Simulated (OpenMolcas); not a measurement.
# Pd³⁺ among point charges: CASSCF and CASPT2 levels and susceptibility

Aim: the splitting of the states of Pd³⁺ in the field of 6 point charges, its lowest levels with spin-orbit coupling and its magnetic susceptibility.

Program: OpenMolcas 26.06. Level of theory: state-averaged CASSCF and CASPT2, spin-orbit coupling by RASSI with atomic mean-field integrals. These are calculated values, not measurements, unless marked.

## (1) Starting point

| Item | Value |
| --- | --- |
| Species | Pd³⁺ (palladium, Z = 46, 43 electrons) |
| Basis | ANO-RCC-VTZP [7s6p4d2f1g], 68 functions |
| Scalar Hamiltonian | DKH2, point nucleus |
| Inactive shells | 1s 2s 2p 3s 3p 3d 4s 4p |
| Active space | 7 electrons in 5 orbitals (4d) |
| Some configurations of this space | 4d7 |
| Orbitals | optimised for each spin and parity, averaged over all roots |

The outer shells:

4d7
```
4d [↑↓][↑↓][↑ ][↑ ][↑ ]
```

The ion sits among 6 point charges of -1.7 e arranged as an octahedron (Oh), 2.32 Å from the ion.

Each step is its own input file, run in one work folder so that later steps find the files of earlier ones. Labels, J, g values, rates, χT and fits are worked out afterwards by a script from the matrices that RASSI stores. The input lists half of the charges; inversion (Group=XYZ) makes the rest.

## (2) GATEWAY and SEWARD: basis and integrals

The input, a.inp:

```
&GATEWAY
Coord
1

Pd 0.0 0.0 0.0
Basis=ANO-RCC-VTZP
Group=XYZ
NoMove
AngMom=0.0 0.0 0.0
AMFI
XField
3 Angstrom 0
2.320000 0.000000 0.000000 -1.700000
0.000000 2.320000 0.000000 -1.700000
0.000000 0.000000 2.320000 -1.700000
&SEWARD
```

Started as:

```console
> OMP_NUM_THREADS=1 MOLCAS_MEM=1689 MOLCAS_PROJECT=a pymolcas a.inp > a.log
```

What it wrote:

```text
Basis set label: PD.ANO-RCC...7S6P4D2F1G.

      Electronic valence basis set:
      ------------------
      Associated Effective Charge  46.000000 au
      Associated Actual Charge     46.000000 au
      Nuclear Model: Point charge

      Shell  nPrim  nBasis  Cartesian Spherical Contaminant
         s      21       7        X
         p      18       6        X
         d      13       4                 X
         f       6       2                 X
         g       4       1                 X
                  Relativistic Douglas-Kroll-Hess integrals:
                    - DKH order of Hamiltonian: 2
                    - DKH order of Properties : 0
                  Atomic mean-field integrals
```

## (3) CASSCF: quartets of even parity, 10 roots

The input, a.inp:

```
&RASSCF
FileOrb=start.orb
Symmetry=1
Spin=4
nActEl=7 0 0
Inactive=9 9
Ras2=5 0
CIRoot=10 10 1
SDav=10
CIMx=300
Iter=120 100
PrWF=0.3
OrbListing=Nothing
MaxOrb=0
>>> COPY $Project.JobIph JOB001
```

start.orb holds the contracted functions of the basis, ordered by shell, or the orbitals of the step before.

What it wrote (excerpt; [...] marks lines left out):

```text
[...]
      Number of active orbitals                  5
[...]
      Spin quantum number                      1.5
[...]
      Active orbitals                            5   0
[...]
      Number of CSFs                            10
      Number of root(s) required                10
[...]
      Convergence after  8 iterations
[...]
      Natural orbitals and occupation numbers for root  1
      sym 1:   1.938410   1.061590   1.061590   1.938410   1.000000
      Natural orbitals and occupation numbers for root  2
      sym 1:   1.930035   1.930035   1.069965   1.069965   1.000000
      Natural orbitals and occupation numbers for root  3
      sym 1:   1.087077   1.912923   1.000000   1.912923   1.087077
::    RASSCF root number  1 Total energy:  -5046.88158383
::    RASSCF root number  2 Total energy:  -5046.88158383
::    RASSCF root number  3 Total energy:  -5046.88158383
[...]
::    RASSCF root number  7 Total energy:  -5046.85721457
::    RASSCF root number  8 Total energy:  -5046.80448739
::    RASSCF root number  9 Total energy:  -5046.80448739
::    RASSCF root number 10 Total energy:  -5046.80448739
```

## (4) Reference wave functions, doublets of even parity, 40 roots

The input, a.inp:

```
&RASSCF
FileOrb=start.orb
Symmetry=1
Spin=2
nActEl=7 0 0
Inactive=9 9
Ras2=5 0
CIRoot=40 40 1
SDav=40
CIMx=300
Iter=120 100
PrWF=0.3
OrbListing=Nothing
MaxOrb=0
>>> COPY $Project.JobIph JOB002
```

What it wrote (excerpt; [...] marks lines left out):

```text
[...]
      Number of active orbitals                  5
[...]
      Spin quantum number                      0.5
[...]
      Active orbitals                            5   0
[...]
      Number of CSFs                            40
      Number of root(s) required                40
[...]
      Convergence after  7 iterations
[...]
      Natural orbitals and occupation numbers for root  1
      sym 1:   1.806307   1.872021   0.402772   1.092601   1.826298
      Natural orbitals and occupation numbers for root  2
      sym 1:   1.797730   1.863444   0.402772   1.092601   1.843453
      Natural orbitals and occupation numbers for root  3
      sym 1:   1.641969   1.628051   1.445489   0.938079   1.346412
::    RASSCF root number  1 Total energy:  -5046.80974627
::    RASSCF root number  2 Total energy:  -5046.80974627
::    RASSCF root number  3 Total energy:  -5046.80340958
[...]
::    RASSCF root number 27 Total energy:  -5046.76382006
::    RASSCF root number 28 Total energy:  -5046.76382006
::    RASSCF root number 29 Total energy:  -5046.70921537
::    RASSCF root number 30 Total energy:  -5046.70921537
```

## (5) State interaction with spin-orbit coupling

The input, a.inp:

```
&RASSI
NrOfJobIphs=2 10 40
1 2 3 4 5 6 7 8 9 10
1 2 3 4 5 6 7 8 9 10 11 12 13 14 15 16 17 18 19 20 21 22 23 24 25 26 27
28 29 30 31 32 33 34 35 36 37 38 39 40
IphNames
JOB001
JOB002
EJob
SpinOrbit
DIPRint=1.0
SOCoupling=1000.0
Subsets=2
Property=9
'ANGMOM' 1 'ANGMOM' 2 'ANGMOM' 3 'MLTPL  1' 1 'MLTPL  1' 2 'MLTPL  1' 3
'AMFI' 1 'AMFI' 2 'AMFI' 3
SOProperty=3
'ANGMOM' 1 'ANGMOM' 2 'ANGMOM' 3
```

What it wrote (excerpt; [...] marks lines left out):

```text
SPIN-FREE ENERGIES:
  (Shifted by EMIN (a.u.) =      -5046.8815838302)
 SF State       Relative EMIN(au)   Rel lowest level(eV)    D:o, cm**(-1)      L_eff
     1             0.0000000000        0.0000000000              0.0000         3.0
     2             0.0000000000        0.0000000000              0.0000         3.0
     3             0.0000000000        0.0000000000              0.0000         3.0
     4             0.0109931165        0.2991379390           2412.7102         3.0
     5             0.0109931165        0.2991379390           2412.7102         3.0
     6             0.0109931165        0.2991379390           2412.7102         3.0
     7             0.0243692583        0.6631213014           5348.4340         3.0
    11             0.0718375632        1.9547996793          15766.5227         4.0
    12             0.0718375632        1.9547996793          15766.5227         4.0
    10             0.0770964445        2.0979011282          16920.7137         1.0
[...]
Eigenvalues of complex Hamiltonian:
   -----------------------------------
  (Shifted by EMIN (a.u.) =      -5046.8815838302)
 SO State       Relative EMIN(au)   Rel lowest level(eV)    D:o, cm**(-1)     J-value
     1            -0.0117475666        0.0000000000              0.0000         3.6
     2            -0.0117475666        0.0000000000              0.0000         3.6
     3            -0.0091345648        0.0711034033            573.4876         3.3
     4            -0.0091345648        0.0711034033            573.4876         3.9
     5            -0.0091345648        0.0711034033            573.4876         3.0
     6            -0.0091345648        0.0711034033            573.4876         3.7
     7            -0.0040402502        0.2097267646           1691.5604         3.1
     8            -0.0040402502        0.2097267646           1691.5604         3.6
     9            -0.0040402502        0.2097267646           1691.5604         3.4
    10            -0.0040402502        0.2097267646           1691.5604         3.2
    11             0.0032250041        0.4074244042           3286.0994         2.6
[...]
```

These steps: 11 s of run time, 1 thread of Arm Neoverse V1, shared host.

Spin-free states, with their symmetry labels:

| state | degeneracy | E (cm-1) | free-ion L (%) |
| --- | --- | --- | --- |
| 4T1 | 3 | 0 | F (100) |
| 4T2 | 3 | 2413 | F (100) |
| 4A2 | 1 | 5348 | F (100) |
| 2E | 2 | 15767 | G (74) |
| 4T1 | 3 | 16921 | P (100) |
| 2T2 | 3 | 17157 | G (95) |
| 2T1 | 3 | 17264 | G (86) |
| 2A1 | 1 | 18417 | G (100) |
| 2T1 | 3 | 21764 | P (67) |
| 2T1 | 3 | 22647 | H (91) |
| 2T2 | 3 | 22827 | H (83) |
| 2E | 2 | 23579 | H (84) |
| 2T1 | 3 | 25035 | H (64) |
| 2E | 2 | 25516 | D (89) |
| 2T2 | 3 | 25846 | D (83) |
| 2T2 | 3 | 37831 | F (99) |
| 2T1 | 3 | 37883 | F (99) |
| 2A2 | 1 | 38317 | F (100) |
| 2T2 | 3 | 59084 | D (99) |
| 2E | 2 | 59090 | D (100) |

With spin-orbit coupling:

```json
{"E (cm-1)": "0.0", "Degeneracy": "2", "Label": "Γ6", "2S+1": "4", "g": "4.96 4.96 4.96"}
{"E (cm-1)": "573.5", "Degeneracy": "4", "Label": "Γ8", "2S+1": "4", "g": ""}
{"E (cm-1)": "1692", "Degeneracy": "4", "Label": "Γ8", "2S+1": "4", "g": ""}
{"E (cm-1)": "3286", "Degeneracy": "2", "Label": "Γ7", "2S+1": "4", "g": "1.02 1.02 1.02"}
{"E (cm-1)": "4530", "Degeneracy": "4", "Label": "Γ8", "2S+1": "4", "g": ""}
{"E (cm-1)": "4649", "Degeneracy": "2", "Label": "Γ6", "2S+1": "4", "g": "2.97 2.97 2.97"}
{"E (cm-1)": "5804", "Degeneracy": "2", "Label": "Γ7", "2S+1": "4", "g": "0.96 0.96 0.96"}
{"E (cm-1)": "5921", "Degeneracy": "4", "Label": "Γ8", "2S+1": "4", "g": ""}
{"E (cm-1)": "8808", "Degeneracy": "4", "Label": "Γ8", "2S+1": "4", "g": ""}
{"E (cm-1)": "17195", "Degeneracy": "4", "Label": "Γ8", "2S+1": "2", "g": ""}
{"E (cm-1)": "18117", "Degeneracy": "4", "Label": "Γ8", "2S+1": "4", "g": ""}
{"E (cm-1)": "18336", "Degeneracy": "2", "Label": "Γ7", "2S+1": "4", "g": "2.62 2.62 2.62"}
{"E (cm-1)": "18381", "Degeneracy": "4", "Label": "Γ8", "2S+1": "4", "g": ""}
{"E (cm-1)": "18544", "Degeneracy": "4", "Label": "Γ8", "2S+1": "4", "g": ""}
{"E (cm-1)": "19515", "Degeneracy": "2", "Label": "Γ6", "2S+1": "2", "g": "3.34 3.34 3.34"}
{"E (cm-1)": "20184", "Degeneracy": "2", "Label": "Γ6", "2S+1": "4", "g": "2.54 2.54 2.54"}
{"E (cm-1)": "20608", "Degeneracy": "4", "Label": "Γ8", "2S+1": "2", "g": ""}
{"E (cm-1)": "20926", "Degeneracy": "2", "Label": "Γ7", "2S+1": "2", "g": "2.20 2.20 2.20"}
{"E (cm-1)": "21304", "Degeneracy": "2", "Label": "Γ6", "2S+1": "2", "g": "1.82 1.82 1.82"}
{"E (cm-1)": "23944", "Degeneracy": "4", "Label": "Γ8", "2S+1": "2", "g": ""}
{"E (cm-1)": "24571", "Degeneracy": "2", "Label": "Γ6", "2S+1": "2", "g": "3.50 3.50 3.50"}
{"E (cm-1)": "24611", "Degeneracy": "4", "Label": "Γ8", "2S+1": "2", "g": ""}
{"E (cm-1)": "24695", "Degeneracy": "2", "Label": "Γ7", "2S+1": "2", "g": "3.40 3.40 3.40"}
{"E (cm-1)": "26035", "Degeneracy": "4", "Label": "Γ8", "2S+1": "2", "g": ""}
```

Principal g values are given for doublets only; a zero marks a field direction without first-order Zeeman splitting.

Powder χT (cm³ K/mol): 2.32 at 2 K, 2.34 at 5 K, 2.38 at 10 K, 2.45 at 20 K, 2.67 at 50 K, 3.04 at 100 K, 3.40 at 150 K, 3.71 at 200 K, 3.97 at 250 K, 4.18 at 300 K.

A ligand-field fit to the states below 45000 cm-1 gives 10Dq = 2807 cm-1, B = 998 cm-1 and C = 4029 cm-1 (C/B = 4.04), with a deviation of 52 cm-1.

## (6) CASPT2: IPEA 0.25, imaginary shift 0.1 (closed shells correlated: 4s 4p)

The input, a.inp:

```
>>> COPY JOB001 $Project.JobIph
&CASPT2
Multistate=10 1 2 3 4 5 6 7 8 9 10
NoMult
Frozen=8 6
IPEA=0.25
Imaginary=0.1
MaxIter=60
WThr=0.0 0.3 0.05
PrWF=0.5
NoMix
>>> COPY JOB002 $Project.JobIph
&CASPT2
Multistate=40 1 2 3 4 5 6 7 8 9 10 11 12 13 14 15 16 17 18 19 20 21 22
23 24 25 26 27 28 29 30 31 32 33 34 35 36 37 38 39 40
NoMult
Frozen=8 6
IPEA=0.25
Imaginary=0.1
MaxIter=60
WThr=0.0 0.3 0.05
PrWF=0.5
NoMix
```

What it wrote:

```text
Orbital specifications:
      -----------------------

      Symmetry species                           1   2
                                                ag  au
      Frozen orbitals                            8   6
      Inactive orbitals                          1   3
      Active orbitals                            5   0
      Secondary orbitals                        22  23
      Deleted orbitals                           0   0
      Number of basis functions                 36  32
Type of calculation                        SS-CASPT2
      Fock operator                              state-specific
      IPEA shift                                 0.25
      Real shift                                 0.00
      Imaginary shift                            0.10
      The input orbitals will be transformed to quasi-canonical
Reference energy:       -5046.8815838302
      E2 (Non-variational):      -0.4549690789
      Shift correction:          -0.0001275118
      E2 (Variational):          -0.4550965907
      Total energy:           -5047.3366804209
      Residual norm:              0.0000000413
      Reference weight:           0.93512
      Contributions to the CASPT2 correlation energy
      Active & Virtual Only:         -0.1610579438
      One Inactive Excited:          -0.2079826032
      Two Inactive Excited:          -0.0859285320
Reference energy:       -5046.8815838302
      E2 (Non-variational):      -0.4550762961
      Shift correction:          -0.0001277174
      E2 (Variational):          -0.4552040135
      Total energy:           -5047.3367878437
      Residual norm:              0.0000000415
      Reference weight:           0.93508
      Contributions to the CASPT2 correlation energy
      Active & Virtual Only:         -0.1611172202
      One Inactive Excited:          -0.2080065787
      Two Inactive Excited:          -0.0859524971
::    CASPT2 Root  1     Total energy:  -5047.33668042
::    CASPT2 Root  2     Total energy:  -5047.33678784
::    CASPT2 Root  3     Total energy:  -5047.33698516
::    CASPT2 Root  4     Total energy:  -5047.32792502
::    CASPT2 Root  5     Total energy:  -5047.32699949
::    CASPT2 Root  6     Total energy:  -5047.32668207
::    CASPT2 Root  7     Total energy:  -5047.31082176
::    CASPT2 Root  8     Total energy:  -5047.27579725
::    CASPT2 Root  9     Total energy:  -5047.27577273
::    CASPT2 Root 10     Total energy:  -5047.27581019
Orbital specifications:
      -----------------------

      Symmetry species                           1   2
                                                ag  au
      Frozen orbitals                            8   6
      Inactive orbitals                          1   3
      Active orbitals                            5   0
      Secondary orbitals                        22  23
      Deleted orbitals                           0   0
      Number of basis functions                 36  32
Type of calculation                        SS-CASPT2
      Fock operator                              state-specific
      IPEA shift                                 0.25
      Real shift                                 0.00
      Imaginary shift                            0.10
      The input orbitals will be transformed to quasi-canonical
Reference energy:       -5046.8097462670
      E2 (Non-variational):      -0.4617728241
      Shift correction:          -0.0001288170
      E2 (Variational):          -0.4619016411
      Total energy:           -5047.2716479081
      Residual norm:              0.0000008276
      Reference weight:           0.93408
      Contributions to the CASPT2 correlation energy
      Active & Virtual Only:         -0.1652080224
      One Inactive Excited:          -0.2094690277
      Two Inactive Excited:          -0.0870957740
Reference energy:       -5046.8097462670
      E2 (Non-variational):      -0.4617120869
      Shift correction:          -0.0001286938
      E2 (Variational):          -0.4618407807
      Total energy:           -5047.2715870477
      Residual norm:              0.0000008207
      Reference weight:           0.93410
      Contributions to the CASPT2 correlation energy
      Active & Virtual Only:         -0.1652047430
      One Inactive Excited:          -0.2094117995
      Two Inactive Excited:          -0.0870955445
::    CASPT2 Root  1     Total energy:  -5047.27164791
::    CASPT2 Root  2     Total energy:  -5047.27158705
::    CASPT2 Root  3     Total energy:  -5047.26840816
::    CASPT2 Root  4     Total energy:  -5047.26840677
::    CASPT2 Root  5     Total energy:  -5047.26836972
::    CASPT2 Root  6     Total energy:  -5047.26793194
::    CASPT2 Root  7     Total energy:  -5047.26777394
::    CASPT2 Root  8     Total energy:  -5047.26782329
::    CASPT2 Root  9     Total energy:  -5047.26368341
::    CASPT2 Root 10     Total energy:  -5047.25520690
::    CASPT2 Root 11     Total energy:  -5047.25489681
::    CASPT2 Root 12     Total energy:  -5047.25521439
::    CASPT2 Root 13     Total energy:  -5047.24544698
::    CASPT2 Root 14     Total energy:  -5047.24526781
::    CASPT2 Root 15     Total energy:  -5047.24547764
::    CASPT2 Root 16     Total energy:  -5047.24559343
::    CASPT2 Root 17     Total energy:  -5047.24582208
::    CASPT2 Root 18     Total energy:  -5047.24557738
::    CASPT2 Root 19     Total energy:  -5047.24089712
::    CASPT2 Root 20     Total energy:  -5047.24027974
::    CASPT2 Root 21     Total energy:  -5047.23509621
::    CASPT2 Root 22     Total energy:  -5047.23522509
::    CASPT2 Root 23     Total energy:  -5047.23520713
::    CASPT2 Root 24     Total energy:  -5047.23599490
::    CASPT2 Root 25     Total energy:  -5047.23601295
::    CASPT2 Root 26     Total energy:  -5047.23442378
::    CASPT2 Root 27     Total energy:  -5047.23466710
::    CASPT2 Root 28     Total energy:  -5047.23450234
::    CASPT2 Root 29     Total energy:  -5047.19538346
::    CASPT2 Root 30     Total energy:  -5047.19518838
```

This run took 6.9 s in all on 1 thread of Arm Neoverse V1, shared host.

SS-CASPT2: lowest energy less the reference's lowest, -0.4552 hartree; reference weights 0.927 to 0.936.

Spin-free states, with their symmetry labels:

| state | degeneracy | E (cm-1) | free-ion L (%) |
| --- | --- | --- | --- |
| 4T1 | 3 | 0 | F (100) |
| 4T2 | 3 | 2110 | F (100) |
| 4A2 | 1 | 5705 | F (100) |
| 4T1 | 3 | 13393 | P (100) |
| 2E | 2 | 14310 | G (74) |
| 2T2 | 3 | 15017 | G (95) |
| 2T1 | 3 | 15138 | G (86) |
| 2A1 | 1 | 16051 | G (100) |
| 2T1 | 3 | 17934 | P (67) |
| 2T2 | 3 | 20006 | H (83) |
| 2T1 | 3 | 20064 | H (91) |
| 2E | 2 | 21120 | H (84) |
| 2E | 2 | 22126 | D (89) |
| 2T1 | 3 | 22308 | H (64) |
| 2T2 | 3 | 22449 | D (83) |
| 2T2 | 3 | 31070 | F (99) |
| 2T1 | 3 | 31201 | F (99) |
| 2A2 | 1 | 31557 | F (100) |
| 2T2 | 3 | 49830 | D (99) |
| 2E | 2 | 49874 | D (100) |

With spin-orbit coupling:

```csv
E (cm-1),Degeneracy,Label,2S+1,g
0,2,Γ6,4,4.97 4.97 4.97
520,4,Γ8,4,
1610,4,Γ8,4,
3280,2,Γ7,4,1.26 1.26 1.26
4410,2,Γ6,4,2.98 2.98 2.98
4430,4,Γ8,4,
5560,2,Γ7,4,0.72 0.72 0.72
5750,4,Γ8,4,
8970,4,Γ8,4,
14660,4,Γ8,4,
14860,2,Γ7,4,2.63 2.63 2.63
14880,4,Γ8,4,
15620,4,Γ8,2,
16430,4,Γ8,2,
16630,2,Γ6,4,2.51 2.51 2.51
17300,2,Γ6,2,3.53 3.53 3.53
18610,4,Γ8,2,
18810,2,Γ7,2,2.18 2.18 2.18
19080,2,Γ6,2,2.07 2.07 2.07
20530,4,Γ8,2,
21930,2,Γ7,2,3.37 3.37 3.37
22030,2,Γ6,2,3.30 3.30 3.30
22130,4,Γ8,2,
22670,2,Γ6,2,1.58 1.58 1.58
```

Powder χT (cm³ K/mol): 2.33 at 2 K, 2.36 at 5 K, 2.40 at 10 K, 2.48 at 20 K, 2.72 at 50 K, 3.12 at 100 K, 3.51 at 150 K, 3.83 at 200 K, 4.09 at 250 K, 4.29 at 300 K.

A ligand-field fit to the states below 45000 cm-1 gives 10Dq = 2779 cm-1, B = 758 cm-1 and C = 3723 cm-1 (C/B = 4.91), with a deviation of 332 cm-1.

## (7) The methods side by side

A. CASSCF
B. SS-CASPT2, IPEA 0.25, imaginary shift 0.1 (closed shells correlated: 4s 4p)

| method | ground state | first state of that spin (cm-1) | first gap with spin-orbit (cm-1) | χT at 300 K |
| --- | --- | --- | --- | --- |
| A | 4T1 | 4T2 2413 | 573.5 | 4.18 |
| B | 4T1 | 4T2 2110 | 522.8 | 4.29 |

## (8) Results

```
                                            quantity                                                                        value
                                              method  SS-CASPT2, IPEA 0.25, imaginary shift 0.1 (closed shells correlated: 4s 4p)
                              spin-free ground state                                              4T1, 3-fold in its orbital part
first state of the same spin within the active space                                                             4T2 at 2110 cm⁻¹
                                        lowest level                                              2-fold Γ6, g = 4.97, 4.97, 4.97
                                          next level                                                                   522.8 cm⁻¹
                                         χT at 300 K                                                               4.29 cm³ K/mol
                           effective moment at 300 K                                                                      5.86 μB
```

Cost by method:

| method | time of its own steps | time with the reference |
| --- | --- | --- |
| A. CASSCF | 11 s | 11 s |
| B. SS-CASPT2, IPEA 0.25, imaginary shift 0.1, +4s 4p | 6.9 s | 18 s |

Times are of one thread on a shared host.

What this shows: The spin-free ground state (4T1) comes to 100 % from free-ion F terms and keeps the highest spin of the shell. χT at 300 K is 4.29, against 1.88 cm³ K/mol for the spin alone, so orbital moment adds to it. An active space of the d shell alone favours high spin; real ions in strong fields can be low spin. A ligand-field fit to the states below 45000 cm-1 gives 10Dq = 2779 cm-1, B = 758 cm-1 and C = 3723 cm-1 (C/B = 4.91), with a deviation of 332 cm-1. CASPT2 does not keep the components of a term degenerate, and the means are used. The field of point charges can differ much from that of real complexes. With metal d orbitals alone active, the gaps between spin states are rough; where two lie within a few thousand cm-1, their order is open. Point charges carry no covalency, so the field is a model and not that of real ligands.
